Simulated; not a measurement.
# Rb2Sb: a trial structure relaxed, part 2 of 3

Where does Rb2Sb go from the start given, Cu2Sb type (P4/nmm, No. 129)?

DFT PBE, scalar-relativistic, plane waves, PAW. Earlier steps stand in the parts before.

**3. A loose first relaxation**

Contents of input.yaml:

```yaml
crystal:
  lattice:
    - [5.1085785176, 0.0, 0.0]
    - [0.0, 5.1085785176, 0.0]
    - [0.0, 0.0, 7.7946772923]
  atoms:
    - { symbol: Rb, position: [0.0, 0.0, 0.0] }
    - { symbol: Rb, position: [0.5, 0.5, 0.0] }
    - { symbol: Rb, position: [0.0, 0.5, 0.27] }
    - { symbol: Rb, position: [0.5, 0.0, 0.73] }
    - { symbol: Sb, position: [0.0, 0.5, 0.7] }
    - { symbol: Sb, position: [0.5, 0.0, 0.3] }
basis:
  ecutwfc: 420
kpoints:
  mp_grid: { grid: [4, 4, 2] }
hamiltonian:
  xc: pbe
scf:
  occupations: { method: gaussian, width: 0.1 }
  lower_state_search: "off"
output:
  forces: true
  stress: true
  eigenvalues: true
relax:
  adjacent_minimum: "off"
  f_tol: 0.04
  max_steps: 70
  cell: { stress_tol: 0.4 }
```

Launch:

```bash
> dft run input.yaml --threads 1 --pin off --max-ram 2560MiB --backend cpu --events-out ev --progress --plain --runs-dir out
```

The log of the run:

```text
Warning: RAYON_NUM_THREADS=1 ignored (pool sized by the plan → 1); use --threads N
Engine: dft, x86_64-unknown-linux-gnu
Pseudopotentials: kind: paw
Pseudopotential: Rb, paw, valence charge 9, recommended cutoff 420 eV (normal), Rb.paw
Pseudopotential: Sb, paw, valence charge 15, recommended cutoff 420 eV (normal), Sb.paw
Functional definition: PBE
  parameter kappa = 0.804
  parameter beta = 0.06672455060314922
  exchange = pbe_x(kappa = kappa, mu = beta*pi^2/3)
  correlation = pbe_c(beta = beta)
Crystal: 6 atoms, lattice volume = 203.422 Å³
Basis set: ecut = 420 eV, 3987 PW (Γ), exchange–correlation on 72×72×108 points (8 copies of the dense FFT grid, shifted against one another)
Bands: 40, of which v1, the nominal top of the filled ones, is band 33 counted from 1 (32 counted from 0)
Symmetry: 16 space group operations
Space group: P4/nmm (ITA 129), of the structure as read, at distance tolerance 5.9e-5 Å
k-points: 12 of 32
Non-local potential: Rb, projectors of the file, l = 0: 3, l = 1: 2, l = 2: 2
Non-local potential: Sb, projectors of the file, l = 0: 2, l = 1: 2, l = 2: 2, l = 3: 2
PAW form: soft (Blöchl's): semilocal exchange-correlation on the pseudo side does not see the compensation charge
PAW one-centre angular grid: Rb, 110 points (default); XC on 64 Gauss nodes
PAW one-centre angular grid: Sb, 590 points (default); XC on 64 Gauss nodes
Initial density: superposition of atomic densities (neutral atoms: chi_scale 0, normalization atom), corrected by the library's trained network
Initial wavefunctions: pseudopotential atomic-orbital guess
Functional: x = pbe(κ = 0.804, μ = 0.2195149727645171), c = pbe(β = 0.06672455060314922)
SCF iter   1: F=—  HF=-26036.730743 eV  |F-HF|=—  |Δ(HF+E_count)|=         —  Δρ=2.49e-3  dr2=2.56e-2  ethr=1.77e-3  ⟨swp⟩=11.2  Hψ=2584  notcnv=0  defer=5
preconditioner: auto → Kerker (q_TF=auto, 2.262 Å⁻¹)  [metal: Δε(μ)=0.048 eV  Ē_g=11.481 eV  σ=0.100 eV  W_gap=0.26  n_scr=36 (ndim 8)  ℏωp=16.0 eV  f_vac=0.002  D(μ)=8.84/eV (n_scr^D=74)]
SCF iter   2: F=—  HF=-26036.729533 eV  |F-HF|=—  |Δ(HF+E_count)|=   1.21e-3  Δρ=1.44e-3  dr2=1.15e-2  ethr=3.88e-5  ⟨swp⟩=1.8  Hψ=661  notcnv=0  defer=5
SCF iter   3: F=—  HF=-26036.728849 eV  |F-HF|=—  |Δ(HF+E_count)|=   6.84e-4  Δρ=4.22e-4  dr2=1.70e-3  ethr=1.74e-5  ⟨swp⟩=2.2  Hψ=550  notcnv=0  defer=5
SCF iter   4: F=—  HF=-26036.728917 eV  |F-HF|=—  |Δ(HF+E_count)|=   6.75e-5  Δρ=1.83e-4  dr2=3.21e-4  ethr=2.57e-6  ⟨swp⟩=2.0  Hψ=519  notcnv=0  defer=5
SCF iter   5: F=—  HF=-26036.728933 eV  |F-HF|=—  |Δ(HF+E_count)|=   1.67e-5  Δρ=7.85e-5  dr2=3.19e-5  ethr=4.86e-7  ⟨swp⟩=2.5  Hψ=718  notcnv=0  defer=5
SCF iter   6: F=—  HF=-26036.729074 eV  |F-HF|=—  |Δ(HF+E_count)|=   1.40e-4  Δρ=2.74e-5  dr2=3.28e-6  ethr=4.83e-8  ⟨swp⟩=2.5  Hψ=655  notcnv=0  defer=5
SCF iter   7: F=—  HF=-26036.729074 eV  |F-HF|=—  |Δ(HF+E_count)|=   6.43e-7  Δρ=8.35e-6  dr2=2.61e-7  ethr=4.97e-9  ⟨swp⟩=2.0  Hψ=826  notcnv=0  defer=5
SCF iter   8: F=-26036.729074 eV  HF=-26036.729074 eV  |F-HF|=4.91e-9  |Δ(HF+E_count)|=   2.07e-8  Δρ=2.92e-6  dr2=2.17e-8  ethr=1.52e-10  ⟨swp⟩=11.1  Hψ=2405  notcnv=0
SCF 1 converged in 8 iterations: F = -26036.729074 eV  dr2 = 2.17e-8
relax step   1: F+E_penalty+E_count = -26036.72907437 eV  Δ(F+E_penalty+E_count) = +0.000e0 eV  max|allowed force component| = 1.053e0 eV/Å  Δτ_max = 0.0000 Å  P = +7.369 GPa  Ω = 203.422 Å³  (8 SCF iters, dr2 threshold 1.00e-7 eV, accepted)
Crystal: 6 atoms, lattice volume = 233.747 Å³
Basis set: ecut = 420 eV, 4555 PW (Γ), exchange–correlation on 72×72×108 points (8 copies of the dense FFT grid, shifted against one another)
Initial density: handed on by an earlier stage of this run
Initial wavefunctions: those handed on with the density
iter 1 solved again at ethr=1.65e-3 eV; its pass at ethr=3.10e-3 eV (dr2=1.09e0 eV) is discarded
SCF iter   1: F=—  HF=-26038.328397 eV  |F-HF|=—  |Δ(HF+E_count)|=         —  Δρ=9.76e-3  dr2=1.09e0  ethr=1.65e-3  ⟨swp⟩=1.3  Hψ=2856  notcnv=0
preconditioner: auto → LDOS  [metal: Δε(μ)=0.067 eV  Ē_g=11.339 eV  σ=0.100 eV  W_gap=0.33  n_scr=36 (ndim 8)  ℏωp=15.0 eV  f_vac=0.019  D(μ)=11.08/eV (n_scr^D=106)  β→1.0]
SCF iter   2: F=—  HF=-26038.158225 eV  |F-HF|=—  |Δ(HF+E_count)|=   1.70e-1  Δρ=9.56e-3  dr2=2.65e-1  ethr=1.65e-3  ⟨swp⟩=3.5  Hψ=1118  notcnv=0  defer=2
SCF iter   3: F=—  HF=-26038.086369 eV  |F-HF|=—  |Δ(HF+E_count)|=   7.19e-2  Δρ=2.36e-3  dr2=5.74e-2  ethr=4.01e-4  ⟨swp⟩=2.8  Hψ=983  notcnv=0  defer=2
SCF iter   4: F=—  HF=-26038.077731 eV  |F-HF|=—  |Δ(HF+E_count)|=   8.64e-3  Δρ=1.07e-3  dr2=1.17e-2  ethr=8.70e-5  ⟨swp⟩=1.9  Hψ=529  notcnv=0  defer=2
SCF iter   5: F=—  HF=-26038.076563 eV  |F-HF|=—  |Δ(HF+E_count)|=   1.17e-3  Δρ=4.85e-4  dr2=1.13e-3  ethr=1.77e-5  ⟨swp⟩=2.0  Hψ=564  notcnv=0  defer=2
SCF iter   6: F=—  HF=-26038.076799 eV  |F-HF|=—  |Δ(HF+E_count)|=   2.36e-4  Δρ=1.47e-4  dr2=8.58e-5  ethr=1.71e-6  ⟨swp⟩=3.0  Hψ=876  notcnv=0  defer=2
SCF iter   7: F=—  HF=-26038.076940 eV  |F-HF|=—  |Δ(HF+E_count)|=   1.41e-4  Δρ=5.08e-5  dr2=1.29e-5  ethr=1.30e-7  ⟨swp⟩=3.0  Hψ=890  notcnv=0  defer=2
SCF iter   8: F=—  HF=-26038.076941 eV  |F-HF|=—  |Δ(HF+E_count)|=   8.67e-7  Δρ=1.82e-5  dr2=1.63e-6  ethr=1.96e-8  ⟨swp⟩=2.0  Hψ=633  notcnv=0  defer=2
SCF iter   9: F=-26038.076941 eV  HF=-26038.076941 eV  |F-HF|=3.57e-9  |Δ(HF+E_count)|=   3.57e-7  Δρ=5.67e-6  dr2=1.15e-7  ethr=9.09e-10  ⟨swp⟩=9.1  Hψ=2200  notcnv=0
SCF 2 converged in 9 iterations: F = -26038.076941 eV  dr2 = 1.15e-7
relax step   2: F+E_penalty+E_count = -26038.07694115 eV  Δ(F+E_penalty+E_count) = -1.348e0 eV  max|allowed force component| = 5.853e-1 eV/Å  Δτ_max = 0.1839 Å  P = +3.734 GPa  Ω = 233.747 Å³  energy of the carried Pulay correction = -1.726e-3 eV  (9 SCF iters, dr2 threshold 6.00e-7 eV, accepted)
Crystal: 6 atoms, lattice volume = 261.886 Å³
Basis set: ecut = 420 eV, 5121 PW (Γ), exchange–correlation on 72×72×108 points (8 copies of the dense FFT grid, shifted against one another)
iter 1 solved again at ethr=1.51e-3 eV; its pass at ethr=3.10e-3 eV (dr2=9.95e-1 eV) is discarded
SCF iter   1: F=—  HF=-26039.106613 eV  |F-HF|=—  |Δ(HF+E_count)|=         —  Δρ=1.09e-2  dr2=1.01e0  ethr=1.51e-3  ⟨swp⟩=1.2  Hψ=2595  notcnv=0
preconditioner: auto → LDOS  [metal: Δε(μ)=0.024 eV  Ē_g=11.148 eV  σ=0.100 eV  W_gap=0.14  n_scr=36 (ndim 8)  ℏωp=14.1 eV  f_vac=0.036  D(μ)=18.62/eV (n_scr^D=204)  β→1.0]
SCF iter   2: F=—  HF=-26038.969532 eV  |F-HF|=—  |Δ(HF+E_count)|=   1.37e-1  Δρ=1.11e-2  dr2=3.93e-1  ethr=1.51e-3  ⟨swp⟩=3.9  Hψ=1051  notcnv=0
SCF iter   3: F=—  HF=-26038.864164 eV  |F-HF|=—  |Δ(HF+E_count)|=   1.05e-1  Δρ=2.19e-3  dr2=4.99e-2  ethr=5.95e-4  ⟨swp⟩=2.8  Hψ=998  notcnv=0
SCF iter   4: F=—  HF=-26038.859279 eV  |F-HF|=—  |Δ(HF+E_count)|=   4.89e-3  Δρ=1.23e-3  dr2=1.78e-2  ethr=7.56e-5  ⟨swp⟩=1.9  Hψ=514  notcnv=0
SCF iter   5: F=—  HF=-26038.857504 eV  |F-HF|=—  |Δ(HF+E_count)|=   1.77e-3  Δρ=7.27e-4  dr2=4.06e-3  ethr=2.70e-5  ⟨swp⟩=2.0  Hψ=535  notcnv=0
SCF iter   6: F=—  HF=-26038.858012 eV  |F-HF|=—  |Δ(HF+E_count)|=   5.08e-4  Δρ=2.68e-4  dr2=3.26e-4  ethr=6.16e-6  ⟨swp⟩=2.0  Hψ=568  notcnv=0
SCF iter   7: F=—  HF=-26038.858164 eV  |F-HF|=—  |Δ(HF+E_count)|=   1.52e-4  Δρ=1.14e-4  dr2=5.93e-5  ethr=4.94e-7  ⟨swp⟩=2.2  Hψ=810  notcnv=0
SCF iter   8: F=—  HF=-26038.858174 eV  |F-HF|=—  |Δ(HF+E_count)|=   9.58e-6  Δρ=4.25e-5  dr2=1.46e-5  ethr=8.99e-8  ⟨swp⟩=2.8  Hψ=840  notcnv=0
SCF iter   9: F=—  HF=-26038.858176 eV  |F-HF|=—  |Δ(HF+E_count)|=   2.54e-6  Δρ=2.13e-5  dr2=3.23e-6  ethr=2.21e-8  ⟨swp⟩=2.1  Hψ=655  notcnv=0
SCF iter  10: F=-26038.858176 eV  HF=-26038.858176 eV  |F-HF|=1.57e-7  |Δ(HF+E_count)|=   9.11e-8  Δρ=9.00e-6  dr2=3.52e-7  ethr=9.09e-10  ⟨swp⟩=7.4  Hψ=2485  notcnv=0
SCF 3 converged in 10 iterations: F = -26038.858176 eV  dr2 = 3.52e-7
relax step   3: F+E_penalty+E_count = -26038.85817636 eV  Δ(F+E_penalty+E_count) = -7.812e-1 eV  max|allowed force component| = 4.307e-1 eV/Å  Δτ_max = 0.1889 Å  P = +1.957 GPa  Ω = 261.886 Å³  energy of the carried Pulay correction = -3.128e-3 eV  (10 SCF iters, dr2 threshold 6.00e-7 eV, accepted)
[... from here on, the SCF cycles and remarks between the steps are left out ...]
relax step   4: F+E_penalty+E_count = -26039.22905401 eV  Δ(F+E_penalty+E_count) = -3.709e-1 eV  max|allowed force component| = 2.112e-1 eV/Å  Δτ_max = 0.1953 Å  P = +0.906 GPa  Ω = 283.140 Å³  energy of the carried Pulay correction = -4.081e-3 eV  (10 SCF iters, dr2 threshold 6.00e-7 eV, accepted)
relax step   5: F+E_penalty+E_count = -26039.37382002 eV  Δ(F+E_penalty+E_count) = -1.448e-1 eV  max|allowed force component| = 6.045e-2 eV/Å  Δτ_max = 0.1453 Å  P = +0.128 GPa  Ω = 297.995 Å³  energy of the carried Pulay correction = -4.701e-3 eV  (9 SCF iters, dr2 threshold 6.00e-7 eV, accepted)
relax step   6: F+E_penalty+E_count = -26039.40493422 eV  Δ(F+E_penalty+E_count) = -3.111e-2 eV  max|allowed force component| = 6.241e-2 eV/Å  Δτ_max = 0.1033 Å  P = -0.257 GPa  Ω = 302.067 Å³  energy of the carried Pulay correction = -4.865e-3 eV  (7 SCF iters, dr2 threshold 6.00e-7 eV, accepted)
relax step   7: F+E_penalty+E_count = -26039.41953129 eV  Δ(F+E_penalty+E_count) = -1.460e-2 eV  max|allowed force component| = 2.646e-2 eV/Å  Δτ_max = 0.0164 Å  P = +0.042 GPa  Ω = 293.570 Å³  energy of the carried Pulay correction = -4.520e-3 eV  (7 SCF iters, dr2 threshold 2.43e-7 eV, accepted)
relax step   8: F+E_penalty+E_count = -26039.52271226 eV  Δ(F+E_penalty+E_count) = -1.032e-1 eV  max|allowed force component| = 2.757e-2 eV/Å  Δτ_max = 0.0000 Å  P = +0.616 GPa  Ω = 293.570 Å³  stress off target by 1.45e0 GPa  SCF on the basis re-selected at this cell (its energy is not comparable with the rows above)  (7 SCF iters)
relax step   9: F+E_penalty+E_count = -26039.59494234 eV  Δ(F+E_penalty+E_count) = -7.223e-2 eV  max|allowed force component| = 7.548e-2 eV/Å  Δτ_max = 0.0147 Å  P = +0.133 GPa  Ω = 301.719 Å³  energy of the carried Pulay correction = -3.288e-4 eV  (6 SCF iters, dr2 threshold 6.00e-7 eV, accepted)
relax step  10: F+E_penalty+E_count = -26039.63042758 eV  Δ(F+E_penalty+E_count) = -3.549e-2 eV  max|allowed force component| = 5.227e-2 eV/Å  Δτ_max = 0.0941 Å  P = -0.011 GPa  Ω = 301.664 Å³  energy of the carried Pulay correction = -3.150e-4 eV  (6 SCF iters, dr2 threshold 6.00e-7 eV, accepted)
relax step  11: F+E_penalty+E_count = -26039.63390202 eV  Δ(F+E_penalty+E_count) = -3.474e-3 eV  max|allowed force component| = 8.283e-3 eV/Å  Δτ_max = 0.0219 Å  P = +0.005 GPa  Ω = 299.655 Å³  energy of the carried Pulay correction = -2.246e-4 eV  (5 SCF iters, dr2 threshold 1.71e-7 eV, accepted)
Basis set: ecut = 420 eV, 5811 PW (Γ), exchange–correlation on 72×72×144 points (8 copies of the dense FFT grid, shifted against one another)
iter 1 solved again at ethr=8.71e-7 eV; its pass at ethr=3.10e-3 eV (dr2=5.75e-4 eV) is discarded
SCF iter   1: F=—  HF=-26039.634251 eV  |F-HF|=—  |Δ(HF+E_count)|=         —  Δρ=3.62e-5  dr2=5.81e-7  ethr=8.71e-7  ⟨swp⟩=3.0  Hψ=3510  notcnv=0
eigensolver tolerance schedule: the retry pair's looser diagonalisation over-reported the residual by 988.58 of it (diagonalisation noise at 0.38 of the residual, at the tolerance the schedule requests for it); recorded, not acted on — ethr = c·dr2/N_el stays at c = 1.0e-1
preconditioner: auto → LDOS  [insulator: Δε(μ)=0.157 eV  Ē_g=10.905 eV  σ=0.100 eV  W_gap=0.73  n_scr=46 (ndim 8)  ℏωp=13.2 eV  f_vac=0.066  D(μ)=3.09/eV (n_scr^D=16)  ε∞_Penn≈2.5  β→1.0]
SCF iter   2: F=—  HF=-26039.634368 eV  |F-HF|=—  |Δ(HF+E_count)|=   1.17e-4  Δρ=9.36e-6  dr2=1.70e-7  ethr=8.80e-10  ⟨swp⟩=3.4  Hψ=1235  notcnv=0
SCF iter   3: F=—  HF=-26039.634368 eV  |F-HF|=—  |Δ(HF+E_count)|=   2.20e-8  Δρ=2.95e-6  dr2=2.52e-8  ethr=2.58e-10  ⟨swp⟩=2.0  Hψ=874  notcnv=0
SCF iter   4: F=-26039.634368 eV  HF=-26039.634368 eV  |F-HF|=5.46e-11  |Δ(HF+E_count)|=  8.37e-11  Δρ=4.98e-7  dr2=7.16e-10  ethr=5.82e-12  ⟨swp⟩=6.2  Hψ=2413  notcnv=0
SCF 12 converged in 4 iterations: F = -26039.634368 eV  dr2 = 7.16e-10
relax step  12: F+E_penalty+E_count = -26039.63436799 eV  Δ(F+E_penalty+E_count) = -4.660e-4 eV  max|allowed force component| = 8.599e-3 eV/Å  Δτ_max = 0.0000 Å  P = +0.009 GPa  Ω = 299.655 Å³  stress off target by 9.84e-3 GPa  SCF on the basis re-selected at this cell (its energy is not comparable with the rows above)  (4 SCF iters)
basis re-selected at this cell: Δ(F+E_penalty+E_count) = -4.660e-4 eV, ΔP = +0.003 GPa vs the last step (what re-selecting the basis moved, of the pressure what is left beyond the Pulay correction that the steps carried, after the strain that the cell walked since its last selection, with what the two solves' SCF thresholds leave and, on support functions, any second-order correction that the steps lacked; it is no measure of the basis error at this ecutwfc). The dense FFT grid was sized anew with the basis: this SCF ran on 36×36×72 points, the steps before it on 40×40×72, so part of this shift can come from that change (see relax.cell in the input reference). This SCF's stress stands 9.84e-3 GPa from its target on what of the cell is left free (relax.cell.stress_tol is 4.00e-1 GPa) and its largest allowed force component is 8.60e-3 eV/Å (relax.f_tol is 4.00e-2 eV/Å): within both
SCF converged after 4 iterations
Free energy (F): -26039.634368 eV
Harris-Foulkes:  -26039.634368 eV  (|F-HF|=5.46e-11)
Internal energy: -26039.618912 eV  (E = F + TS)
E sigma→0 (E₀):  -26039.626640 eV
Entropy (-TS):   -0.015456 eV (-2.576 meV/atom)
Fermi energy:    3.731154 eV
--- Per-component energies (eV) ---
  E_band       = -829.063061
  E_kinetic    = 1182.250645
  E_local      = -6550.855883  (includes V_loc(G=0)·N_el)
  E_nonlocal   = 1417.817587
  E_hartree    = 2498.873256
  E_xc         = -797.209773
  E_vxc        = -737.435636  (∫ρ·V_xc dr)
  E_paw        = -19623.583348  (= ΣΔE_a)
  E_vpaw       = -1138.587499  (= ΣTr[D̂ρ^β])
  E_aug_tail   = -0.000006  (compensation charges beyond the density's cutoff)
  E_ewald      = -4166.911391
  E_smearing   = -0.015456  (= −TS)
  E_closure    = 0.000000  (closes the sum)
  Σ components = -26039.634368   (vs F -26039.634368, Δ=0.00e0)
--- Forces (eV/Å), atoms counted from 1 ---
  atom   1  Rb     0.00000000    -0.00000000    -0.00000000
  atom   2  Rb    -0.00000000     0.00000000     0.00000000
  atom   3  Rb    -0.00000000    -0.00000000    -0.00397176
  atom   4  Rb     0.00000000     0.00000000     0.00397176
  atom   5  Sb     0.00000000     0.00000000     0.00859892
  atom   6  Sb    -0.00000000    -0.00000000    -0.00859892
  max |Σ_I F_I| component: 1.76e-26 eV/Å
--- Stress (GPa, compression-positive) ---
        0.007999      -0.000000      -0.000000
       -0.000000       0.007999      -0.000000
       -0.000000      -0.000000       0.009835
  P = ⅓ Tr σ = 0.0086 GPa (0.086 kbar)
--- Band table (eV; the first three rows and the last of 12) ---
  k-point 0: bands = ["-23.8088", "-23.8088", "-23.8073", "-23.8060", "-23.7592", "-23.6963", "-23.6963", "-23.6963", "-23.6963", "-23.6569", "-23.6561", "-23.6558", "-23.3787", "-23.3671", "-8.1696", "-8.1696", "-7.8848", "-7.6463", "-7.6144", "-7.6144", "-7.5303", "-7.4988", "-7.4988", "-7.4670", "-7.4216", "-7.4216", "-3.8444", "-3.6432", "2.6177", "3.4596", "3.8068", "3.8068", "4.0374", "4.0374", "4.9086", "5.6900", "6.5994", "7.2046", "7.6122", "7.9049"]
  k-point 1: bands = ["-23.8088", "-23.8088", "-23.8073", "-23.8060", "-23.7592", "-23.6963", "-23.6963", "-23.6963", "-23.6963", "-23.6564", "-23.6563", "-23.6561", "-23.3787", "-23.3670", "-8.1695", "-8.1695", "-7.8800", "-7.6463", "-7.6144", "-7.6144", "-7.5197", "-7.4991", "-7.4991", "-7.4848", "-7.4213", "-7.4213", "-3.7755", "-3.7081", "2.7633", "3.0266", "3.8390", "3.8390", "4.0060", "4.0060", "5.9284", "5.9502", "6.3351", "6.8157", "6.9036", "7.3189"]
  k-point 2: bands = ["-23.8089", "-23.8089", "-23.8070", "-23.8060", "-23.7460", "-23.6997", "-23.6963", "-23.6963", "-23.6944", "-23.6677", "-23.6566", "-23.6559", "-23.3767", "-23.3685", "-8.1135", "-8.0930", "-7.8470", "-7.7254", "-7.7009", "-7.6767", "-7.5354", "-7.5315", "-7.4854", "-7.4475", "-7.4359", "-7.4308", "-3.7552", "-3.6178", "2.8952", "3.1106", "3.3161", "3.5353", "3.8333", "3.9992", "5.8154", "6.0995", "7.0921", "7.2011", "7.5250", "7.5834"]
  k-point 11: bands = ["-23.8092", "-23.8092", "-23.8058", "-23.8058", "-23.7220", "-23.7220", "-23.6963", "-23.6963", "-23.6811", "-23.6811", "-23.6565", "-23.6565", "-23.3715", "-23.3715", "-8.2991", "-8.2991", "-7.7434", "-7.7434", "-7.5499", "-7.5499", "-7.5356", "-7.5356", "-7.4958", "-7.4958", "-7.4345", "-7.4345", "-3.6132", "-3.6132", "2.9511", "2.9511", "3.3332", "3.3332", "3.5479", "3.5479", "6.0823", "6.0823", "7.1695", "7.1695", "7.2538", "7.2538"]
--- Relaxed structure (10 steps of the walk, 10 accepted, 2 SCFs on fresh bases) ---
  F+E_penalty+E_count = -26039.63436799 eV   max|allowed force component| = 8.599e-3 eV/Å   (the final SCF, on the basis selected at the relaxed cell)
  cell:  # Å, volume = 299.6547 Å³
    - [5.352115320447117, 4.077735834429942e-34, 3.011243003096966e-33]
    - [-1.5997271350455926e-33, 5.352115320447117, 6.691669061628622e-34]
    - [4.849837157371543e-33, 1.0210159382412205e-33, 10.460926205240938]
  atoms:
    - { symbol: Rb, position: [-1.009067437508209e-33, 1.9321208298902054e-34, -7.418410499561738e-20] }
    - { symbol: Rb, position: [0.5, 0.5, -7.418410499561685e-20] }
    - { symbol: Rb, position: [2.219061912751673e-33, 0.5, 0.38025617023339014] }
    - { symbol: Rb, position: [0.5, -1.1781224572501246e-34, 0.6197438297666097] }
    - { symbol: Sb, position: [-2.0199534095375824e-33, 0.5, 0.7467579394844147] }
    - { symbol: Sb, position: [0.5, -8.011232709300848e-35, 0.25324206051558534] }
```

It took 2.4 min on 1 thread of Intel Xeon Platinum 8488C (Sapphire Rapids), shared host; peak memory 0.56 GiB.

Relaxation path:

| step | energy from step 1 (eV/cell) | largest force component (eV/Å) | pressure (GPa) | volume (Å³) |
| --- | --- | --- | --- | --- |
| 1 | 0.0000 | 1.0533 | 7.37 | 203.42 |
| 2 | -1.3479 | 0.5853 | 3.73 | 233.75 |
| 3 | -2.1291 | 0.4307 | 1.96 | 261.89 |
| 4 | -2.5000 | 0.2112 | 0.91 | 283.14 |
| 5 | -2.6447 | 0.0605 | 0.13 | 297.99 |
| 6 | -2.6759 | 0.0624 | -0.26 | 302.07 |
| 7 | -2.6905 | 0.0265 | 0.04 | 293.57 |
| 8 | -2.7936 | 0.0276 | 0.62 | 293.57 |
| 9 | -2.8659 | 0.0755 | 0.13 | 301.72 |
| 10 | -2.9014 | 0.0523 | -0.01 | 301.66 |
| 11 | -2.9048 | 0.0083 | 0.01 | 299.65 |
| 12 | -2.9053 | 0.0086 | 0.01 | 299.65 |

Step 1 is the start. Steps 8, 12 each repeat the geometry before them on a plane-wave basis chosen anew, so the energy can jump there without any move.

|  | before | after | change |
| --- | --- | --- | --- |
| a (Å) | 5.109 | 5.352 | +4.8 % |
| b (Å) | 5.109 | 5.352 | +4.8 % |
| c (Å) | 7.795 | 10.461 | +34.2 % |
| volume (Å³/atom) | 33.90 | 49.94 | +47.3 % |
| shortest distance (Å) | 3.310 | 3.766 | +13.8 % |
| space group (0.01 Å) | P4/nmm | P4/nmm | same |

Forces and stress were held to the start's 16 operations: a distortion of lower symmetry was not tested.

[end of part 2 of 3]
